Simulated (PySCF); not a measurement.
**C6H8NOS+: a tour of settings**

Aim: see how C6H8NOS+ (`CC(=O)c1c[n+](C)cs1`) answers to the choice of functional, basis, grid and SCF options, and what happens with inputs that are wrong on purpose.

The runs use PySCF 2.14.0, with density-fitted response routines of our own; the level of theory stands in each step. All values are computed, except where a source is named. Atoms count from 0, in the outputs and in this text.

1 further run of the same task is left out (it didn't finish).

## 1. The molecule as given

17 atoms, charge 1, multiplicity 1; geometry from: GFN2-xTB.

Bonds of the start (Å): C0–C1 1.49, C1–O2 1.20, C1–C3 1.51, C3–C4 1.36, C4–N5 1.36, N5–C6 1.44, N5–C7 1.32, C7–S8 1.69, S8–C3 1.73, C0–H9 1.09, C0–H10 1.09, C0–H11 1.09, C4–H12 1.08, C6–H13 1.09, C6–H14 1.09, C6–H15 1.09, C7–H16 1.08.

## 2. Spin-spin couplings: PBE0/6-31++G** in dichloromethane

What the job is given:

```
{"job": {"kind": "j", "xc": "PBE0", "basis": "6-31++G**", "solvent": "dichloromethane"}, "charge": 1, "multiplicity": 1}
C     -1.098100    -0.816760     2.893409
C     -0.448919     0.251745     2.081662
O     -0.097489     1.328491     2.473167
C     -0.224080    -0.089685     0.632843
C      0.385139     0.730055    -0.270464
N      0.473630     0.195971    -1.514591
C      1.086855     0.893483    -2.616812
C     -0.054107    -1.015066    -1.592965
S     -0.690633    -1.568879    -0.134048
H     -0.478591    -1.712709     2.900965
H     -1.230952    -0.466702     3.913675
H     -2.068134    -1.078315     2.473013
H      0.769514     1.711752    -0.052399
H      1.012447     0.302369    -3.526719
H      0.591181     1.852995    -2.770289
H      2.139119     1.082212    -2.398037
H     -0.073876    -1.588926    -2.502320
```

With the program's defaults for keys left out, this is: PBE0/6-31++G** indirect spin-spin coupling, non-relativistic, IEF-PCM dichloromethane.

The run is started by

```
> OMP_NUM_THREADS=1 python probes_run.py task.json out
```

This one command runs all jobs of the session in turn.

Log:

```text
coarse grid: 15248 points
cycle   1  E = -760.8449046940  dE =  1.975e+00  |g| = 7.778e-01  |ddm| = 6.190e+00
cycle   2  E = -760.4792967988  dE =  3.656e-01  |g| = 1.544e+00  |ddm| = 1.134e+01
cycle   3  E = -760.9754725238  dE = -4.962e-01  |g| = 1.382e-01  |ddm| = 1.006e+01
cycle   4  E = -760.9785701814  dE = -3.098e-03  |g| = 7.850e-02  |ddm| = 6.814e-01
cycle   5  E = -760.9798144388  dE = -1.244e-03  |g| = 2.858e-02  |ddm| = 2.425e-01
cycle   6  E = -760.9800282544  dE = -2.138e-04  |g| = 4.003e-03  |ddm| = 8.199e-02
cycle   7  E = -760.9800319034  dE = -3.649e-06  |g| = 1.376e-03  |ddm| = 1.919e-02
final grid: 144176 points
cycle   8  E = -760.8901660839  dE = -1.704e-05  |g| = 1.371e-02  |ddm| = 1.825e-01
cycle   9  E = -760.8900843667  dE =  8.172e-05  |g| = 2.375e-02  |ddm| = 6.502e-02
cycle  10  E = -760.8902106321  dE = -1.263e-04  |g| = 2.521e-03  |ddm| = 4.797e-02
cycle  11  E = -760.8902119880  dE = -1.356e-06  |g| = 3.678e-04  |ddm| = 9.235e-03
cycle  12  E = -760.8902120161  dE = -2.807e-08  |g| = 2.010e-04  |ddm| = 1.651e-03
cycle  13  E = -760.8902120254  dE = -9.293e-09  |g| = 4.613e-05  |ddm| = 6.451e-04
cycle  14  E = -760.8902120259  dE = -5.027e-10  |g| = 1.628e-05  |ddm| = 1.443e-04
converged SCF energy = -760.8902120259

Indirect spin-spin couplings (Hz)
  i      j    bonds     total        FC       PSO       DSO        SD
  0 C    9 H    1    143.226   141.500     0.969     0.757         -
  0 C   10 H    1    148.640   147.117     0.818     0.705         -
  0 C   11 H    1    143.337   141.606     0.970     0.761         -
  0 C   12 H    4     -0.172    -0.119     0.214    -0.268         -
  0 C   16 H    5     -0.169    -0.047     0.155    -0.277         -
  1 C    9 H    2     -4.948    -4.974    -0.073     0.098         -
  1 C   10 H    2     -7.086    -6.739    -0.360     0.012         -
  1 C   11 H    2     -4.767    -4.768    -0.095     0.096         -
  1 C   12 H    3      1.832     1.941    -0.165     0.056         -
  1 C   14 H    5      0.160     0.212     0.075    -0.127         -
  1 C   15 H    5      0.181     0.234     0.077    -0.129         -
  1 C   16 H    4      1.239     1.378     0.191    -0.330         -
  2 O    9 H    3     -3.164    -3.652     0.245     0.243         -
  2 O   10 H    3     -1.000    -1.692     0.667     0.024         -
  2 O   11 H    3     -3.125    -3.650     0.275     0.249         -
  2 O   12 H    4      0.335     0.460     0.034    -0.160         -
  2 O   14 H    6      0.153     0.135    -0.020     0.038         -
  2 O   15 H    6      0.166     0.148    -0.024     0.043         -
  3 C    9 H    3     -0.273    -0.330    -0.150     0.208         -
  3 C   10 H    3      6.051     6.129     0.224    -0.302         -
  3 C   11 H    3     -0.178    -0.232    -0.163     0.217         -
  3 C   12 H    2      2.946     4.139    -1.013    -0.181         -
  3 C   13 H    4      0.497     0.641     0.182    -0.326         -
  3 C   14 H    4     -1.274    -1.231     0.162    -0.205         -
  3 C   15 H    4     -1.410    -1.361     0.158    -0.206         -
  3 C   16 H    3      1.892     2.254     0.145    -0.507         -
  4 C    9 H    4     -0.173    -0.121     0.135    -0.187         -
  4 C   10 H    4      1.691     1.763     0.209    -0.282         -
  4 C   12 H    1    207.552   206.857    -0.453     1.148         -
  4 C   13 H    3      6.038     6.274     0.256    -0.491         -
  4 C   14 H    3      2.480     2.587    -0.154     0.047         -
  4 C   15 H    3      2.341     2.451    -0.130     0.020         -
  4 C   16 H    3      5.665     5.989     0.269    -0.593         -
  5 N   10 H    5     -0.203    -0.253    -0.055     0.106         -
  5 N   12 H    2     -2.480    -2.967     0.419     0.068         -
  5 N   13 H    2      1.329     1.327    -0.003     0.005         -
  5 N   14 H    2      2.274     2.340    -0.060    -0.006         -
  5 N   15 H    2      2.400     2.472    -0.066    -0.006         -
  5 N   16 H    2     -0.923    -1.612     0.588     0.101         -
  6 C   12 H    3      1.929     1.903    -0.013     0.039         -
  6 C   13 H    1    160.261   159.201     0.359     0.700         -
  6 C   14 H    1    160.854   159.803     0.354     0.697         -
  6 C   15 H    1    160.545   159.494     0.356     0.696         -
  6 C   16 H    3      2.270     2.302    -0.014    -0.018         -
  7 C   12 H    3      7.288     7.527     0.336    -0.575         -
  7 C   13 H    3      4.367     4.492    -0.302     0.177         -
  7 C   14 H    3      5.849     6.020     0.193    -0.364         -
  7 C   15 H    3      5.603     5.768     0.173    -0.338         -
  7 C   16 H    1    221.899   221.400    -0.590     1.088         -
  8 S    9 H    4      0.754     0.663     0.023     0.068         -
  8 S   10 H    4      1.060     1.065     0.071    -0.076         -
  8 S   11 H    4      0.859     0.755     0.028     0.076         -
  8 S   12 H    3      0.927     1.125    -0.053    -0.146         -
  8 S   13 H    4     -0.197    -0.024    -0.097    -0.076         -
  8 S   16 H    2      6.712     8.201    -1.403    -0.086         -
  9 H   10 H    2    -17.149   -16.691     2.042    -2.499         -
  9 H   11 H    2    -21.727   -21.514     2.044    -2.258         -
  9 H   12 H    5     -0.307     0.018     0.680    -1.005         -
  9 H   13 H    7     -0.273    -0.002     0.413    -0.684         -
  9 H   14 H    7     -0.213     0.053     0.466    -0.732         -
  9 H   16 H    6     -0.391     0.097     0.431    -0.919         -
 10 H   11 H    2    -16.789   -16.328     2.045    -2.506         -
 10 H   12 H    5     -0.299     0.008     0.703    -1.010         -
 10 H   13 H    7     -0.270     0.005     0.535    -0.810         -
 10 H   14 H    7     -0.233    -0.012     0.450    -0.671         -
 10 H   15 H    7     -0.230    -0.008     0.450    -0.672         -
 10 H   16 H    6     -0.437     0.026     0.683    -1.146         -
 11 H   12 H    5     -0.316     0.025     0.710    -1.051         -
 11 H   13 H    7     -0.278    -0.002     0.410    -0.685         -
 11 H   15 H    7     -0.223     0.049     0.467    -0.740         -
 11 H   16 H    6     -0.400     0.100     0.428    -0.928         -
 12 H   13 H    4     -0.345     0.146     1.251    -1.742         -
 12 H   14 H    4     -0.303    -0.613    -0.497     0.807         -
 12 H   15 H    4     -0.417    -0.671    -0.378     0.631         -
 12 H   16 H    4      0.564     1.297     1.493    -2.226         -
 13 H   14 H    2    -17.252   -16.631     1.984    -2.605         -
 13 H   15 H    2    -17.399   -16.788     1.986    -2.598         -
 13 H   16 H    4      0.356    -0.298    -1.094     1.749         -
 14 H   15 H    2    -19.563   -19.037     2.000    -2.526         -
 14 H   16 H    4     -1.847    -1.516     0.905    -1.236         -
 15 H   16 H    4     -1.975    -1.678     0.834    -1.132         -
```

It took 84 s on 1 thread of Arm Neoverse N1, shared host; peak memory 1.1 GiB.

The basis is not made for couplings: without tight functions at the nuclei these values are rough.

Couplings of 1 Hz or more, nine at most for each number of bonds, with means over like pairs (isotopes 13C, 1H, 15N, 17O, 33S):

```
   pair  bonds  J (Hz)  Fermi contact (Hz)  dihedral (°)
 C7–H16      1   221.9               221.4             –
 C4–H12      1   207.6               206.9             –
 C6–H13      1   160.6               159.5             –
  C0–H9      1   145.1               143.4             –
 H9–H10      2   -18.6               -18.2             –
H13–H14      2   -18.1               -17.5             –
 S8–H16      2     6.7                 8.2             –
  C1–H9      2    -5.6                -5.5             –
 C3–H12      2     2.9                 4.1             –
 N5–H12      2    -2.5                -3.0             –
 N5–H13      2     2.0                 2.0             –
 C7–H12      3     7.3                 7.5          -180
 C4–H16      3     5.7                 6.0           180
 C7–H13      3     5.3                 5.4             –
 C4–H13      3     3.6                 3.8             –
  O2–H9      3    -2.4                -3.0             –
 C6–H16      3     2.3                 2.3             0
 C6–H12      3     1.9                 1.9             0
 C3–H16      3     1.9                 2.3          -180
  C3–H9      3     1.9                 1.9             –
 C1–H16      4     1.2                 1.4             –
H13–H16      4    -1.2                -1.2             –
```

The spin-dipole term was not solved, so all couplings lack that part.

The response was solved for the nuclei of H alone, so couplings that need other nuclei can be missing.

Quadrupole couplings from the field gradients of the same density:

```
atom  isotope  eQq/h (MHz)     η
  S8      33S        -26.6  0.45
  O2      17O         10.6  0.30
  N5      14N       -1.336  0.39
```

## 3. Shielding tensors: B97-D/pcSseg-1

Same as in step 2 but for these lines:

```diff
@@ -1,2 +1,2 @@
-{"job": {"kind": "j", "xc": "PBE0", "basis": "6-31++G**", "solvent": "dichloromethane"}, "charge": 1, "multiplicity": 1}
+{"job": {"kind": "nmr", "xc": "B97-D", "basis": "pcSseg-1", "pop": false, "scf": {"max_cycle": 63}}, "charge": -1, "multiplicity": 1}
 C     -1.098100    -0.816760     2.893409
```

Level: GIAO B97-D/pcSseg-1 NMR shielding, non-relativistic, gas phase.

Log:

```text
final grid: 144176 points
cycle   1  E = -760.8366061762  dE =  1.762e+00  |g| = 1.202e+00  |ddm| = 4.253e+00
cycle   2  E = -745.2108690874  dE =  1.563e+01  |g| = 4.404e+00  |ddm| = 2.938e+01
cycle   3  E = -760.7192369071  dE = -1.551e+01  |g| = 1.121e+00  |ddm| = 2.945e+01
cycle   4  E = -760.9803651360  dE = -2.611e-01  |g| = 8.742e-01  |ddm| = 3.131e+00
cycle   5  E = -761.0879625075  dE = -1.076e-01  |g| = 7.203e-01  |ddm| = 2.678e+00
cycle   6  E = -761.1775392775  dE = -8.958e-02  |g| = 3.451e-01  |ddm| = 2.247e+00
cycle   7  E = -761.2114187101  dE = -3.388e-02  |g| = 1.091e-01  |ddm| = 9.719e-01
cycle   8  E = -761.2136680970  dE = -2.249e-03  |g| = 4.520e-02  |ddm| = 2.006e-01
cycle   9  E = -761.2141730739  dE = -5.050e-04  |g| = 3.013e-02  |ddm| = 2.261e-01
cycle  10  E = -761.2144894210  dE = -3.163e-04  |g| = 7.720e-03  |ddm| = 7.161e-02
cycle  11  E = -761.2145100053  dE = -2.058e-05  |g| = 2.755e-03  |ddm| = 1.531e-02
cycle  12  E = -761.2145124024  dE = -2.397e-06  |g| = 5.027e-04  |ddm| = 6.251e-03
cycle  13  E = -761.2145124194  dE = -1.697e-08  |g| = 3.903e-04  |ddm| = 9.185e-04
cycle  14  E = -761.2145124622  dE = -4.281e-08  |g| = 6.855e-05  |ddm| = 7.432e-04
cycle  15  E = -761.2145124634  dE = -1.166e-09  |g| = 2.821e-05  |ddm| = 1.080e-04
cycle  16  E = -761.2145124635  dE = -1.703e-10  |g| = 2.630e-06  |ddm| = 3.230e-05
converged SCF energy = -761.2145124635

GIAO shielding tensors (ppm)
atom      isotropic    diamagn.    paramagn.     s11        s22        s33       span
  0 C      157.097     252.868     -95.771    139.794    143.380    188.118     48.324
  1 C       45.990     244.656    -198.666     -7.892     46.451     99.409    107.301
  2 O      -17.472     406.181    -423.653   -297.794    -61.875    307.252    605.046
  3 C       78.911     264.878    -185.967    -11.190     78.764    169.161    180.351
  4 C       54.276     253.421    -199.145     -0.422     75.069     88.181     88.603
  5 N       90.838     330.440    -239.602     -9.393    131.738    150.168    159.561
  6 C      147.208     242.203     -94.995    126.875    130.849    183.901     57.027
  7 C      125.055     254.720    -129.664     69.045     94.359    211.761    142.716
  8 S      412.447    1058.721    -646.273     39.143    432.029    766.170    727.027
  9 H       32.024      31.421       0.603     26.873     30.835     38.364     11.491
 10 H       30.637      29.029       1.608     28.309     28.921     34.680      6.371
 11 H       32.115      31.462       0.654     27.263     30.993     38.090     10.827
 12 H       28.893      35.819      -6.926     25.052     30.105     31.523      6.472
 13 H       30.651      28.648       2.002     27.733     28.048     36.171      8.437
 14 H       30.348      28.916       1.432     24.794     29.914     36.335     11.541
 15 H       30.187      28.852       1.335     24.389     29.521     36.651     12.263
 16 H       31.185      34.462      -3.276     28.054     28.437     37.064      9.010
```

It took 96 s on 1 thread of Arm Neoverse N1, shared host; peak memory 0.79 GiB.

It converged, yet the result is unsound: the charge was changed to -1, at the geometry of the original.

(Part 1 of 2 ends here.)
